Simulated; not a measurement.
# MgCd3: the cost of one run

Computed with an electronic-structure code (DFT PBE, scalar-relativistic, plane waves, PAW, unless a step's input says otherwise).

### 1 Starting point

Symmetry: Pm-3m, No. 221, cubic system. The conventional cell has a = 4.395 Å, b = 4.395 Å, c = 4.395 Å, α = 90.00°, β = 90.00°, γ = 90.00°. Mg (site symmetry m-3m) has 12 Cd at 3.11 Å as nearest neighbours. Around Cd (site symmetry 4/mmm) lie 8 Cd at 3.11 Å and 4 Mg at 3.11 Å.

Coordinates:

```
CELL_PARAMETERS angstrom
4.39498 0.00000 0.00000
0.00000 4.39498 0.00000
0.00000 0.00000 4.39498
ATOMIC_POSITIONS crystal
Mg 0.00000 0.00000 0.00000
Cd 0.50000 0.50000 0.00000
Cd 0.50000 0.00000 0.50000
Cd 0.00000 0.50000 0.50000
```

The structure comes from the Materials Project (structure only).

### 2 A change within a subgroup

What differs from the listed cell: strain xx, yy, zz, yz, xz, xy = +4.7, +4.7, +4.7, +2.0, -2.0, +2.0 %.

The input, input.yaml:

```yaml
crystal:
  lattice:
    - [4.6006673879, 0.0878996444, -0.0878996444]
    - [0.0878996444, 4.6006673879, 0.0878996444]
    - [-0.0878996444, 0.0878996444, 4.6006673879]
  atoms:
    - { symbol: Mg, position: [0.0, 0.0, 0.0] }
    - { symbol: Cd, position: [0.5, 0.5, 0.0] }
    - { symbol: Cd, position: [0.5, 0.0, 0.5] }
    - { symbol: Cd, position: [0.0, 0.5, 0.5] }
basis:
  ecutwfc: 420
kpoints:
  mp_grid: { grid: [9, 9, 9] }
hamiltonian:
  xc: pbe
scf:
  occupations: { method: gaussian, width: 0.1 }
output:
  forces: true
  stress: true
  eigenvalues: true
```

Launch:

```
> dft run input.yaml --threads 1 --pin off --max-ram 1331MiB --backend cpu --events-out ev --progress --plain --runs-dir out
```

Q: Estimate wall time and peak memory on 1 thread of an x86-64 CPU, shared host.

About 29 s, with a peak of 0.51 GiB.
